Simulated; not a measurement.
# Mg3C: a trial structure relaxed

Where does Mg3C go from the start given, Ni3Sn (D0_19) type (P6_3/mmc, No. 194)?

Computed with an electronic-structure code (DFT PBE, scalar-relativistic, plane waves, PAW, unless a step's input says otherwise).

3 further runs of the same task are left out: 3 set aside as unsound or not needed.

### 1 The structure to begin with

It takes space group P6_3/mmc (No. 194, hexagonal). Conventional cell: a = 5.702 Å, b = 5.702 Å, c = 4.577 Å, α = 90.00°, β = 90.00°, γ = 120.00°. Around Mg (site symmetry mm2) lie 4 C at 2.82 to 2.85 Å and 8 Mg at 2.82 to 2.86 Å. C (site symmetry -6m2) is surrounded by 12 Mg at 2.82 to 2.85 Å.

As a file:

```cif
data_structure
_symmetry_space_group_name_H-M 'P6_3/mmc'
_symmetry_Int_Tables_number 194
_cell_length_a 5.7022
_cell_length_b 5.7022
_cell_length_c 4.5769
_cell_angle_alpha 90.000
_cell_angle_beta 90.000
_cell_angle_gamma 120.000
_cell_volume 128.88
loop_
_atom_site_label
_atom_site_type_symbol
_atom_site_symmetry_multiplicity
_atom_site_Wyckoff_symbol
_atom_site_fract_x
_atom_site_fract_y
_atom_site_fract_z
_atom_site_occupancy
Mg1 Mg 6 h 0.83300 0.66600 0.25000 1
C1 C 2 c 0.33333 0.66667 0.25000 1
```

This is candidate A: Ni3Sn (D0_19) type (P6_3/mmc, No. 194).

### 2 Probe: one point at the start (candidate A)

Input file input.yaml:

```yaml
crystal:
  lattice:
    - [5.7021741371, 0.0, 0.0]
    - [-2.8510870685, 4.9382276595, 0.0]
    - [0.0, 0.0, 4.5768745466]
  atoms:
    - { symbol: Mg, position: [0.833, 0.666, 0.25] }
    - { symbol: Mg, position: [0.167, 0.833, 0.75] }
    - { symbol: Mg, position: [0.334, 0.167, 0.25] }
    - { symbol: Mg, position: [0.167, 0.334, 0.75] }
    - { symbol: Mg, position: [0.833, 0.167, 0.25] }
    - { symbol: Mg, position: [0.666, 0.833, 0.75] }
    - { symbol: C, position: [0.3333333333, 0.6666666667, 0.25] }
    - { symbol: C, position: [0.6666666667, 0.3333333333, 0.75] }
basis:
  ecutwfc: 420
kpoints:
  mp_grid: { grid: [6, 6, 4] }
hamiltonian:
  xc: pbe
scf:
  occupations: { method: gaussian, width: 0.1 }
  lower_state_search: "off"
output:
  forces: true
  stress: true
  eigenvalues: true
```

Command:

```bash
> dft run input.yaml --threads 1 --pin off --max-ram 2560MiB --backend cpu --events-out ev --progress --plain --runs-dir out
```

The program printed, cut to the lines that bear on the results:

```text
[...]
SCF converged after 6 iterations
Free energy (F): -12037.734791 eV
[...]
E sigma→0 (E₀):  -12037.730307 eV
Entropy (-TS):   -0.008967 eV (-1.121 meV/atom)
Fermi energy:    7.621883 eV
[...]
--- Forces (eV/Å), atoms counted from 1 ---
  atom   1  Mg    -0.00000000    -0.89998449    -0.00000000
  atom   2  Mg     0.77940943    -0.44999225    -0.00000000
  atom   3  Mg     0.77940943     0.44999225    -0.00000000
  atom   4  Mg     0.00000000     0.89998449     0.00000000
  atom   5  Mg    -0.77940943     0.44999225     0.00000000
  atom   6  Mg    -0.77940943    -0.44999225     0.00000000
  atom   7  C      0.00000000    -0.00000000    -0.00000000
  atom   8  C     -0.00000000     0.00000000     0.00000000
[...]
--- Stress (GPa, compression-positive) ---
       -1.714556      -0.000000      -0.000000
       -0.000000      -1.714556      -0.000000
       -0.000000      -0.000000      -1.445613
  P = ⅓ Tr σ = -1.6249 GPa (-16.249 kbar)
--- Band table (eV; the first three rows and the last of 21) ---
[...]
```

It took 6.1 s on 1 thread of Intel Xeon Platinum 8259CL at 2.50GHz (Skylake/Cascade Lake), shared host; peak memory 0.45 GiB.

From the probe: pressure -1.6 GPa, largest force 0.90 eV/Å, gap on this mesh none (metal). With stress or forces this large, a rough relaxation on a coarse mesh goes ahead of the careful one.

(Continued in part 2 of 4.)
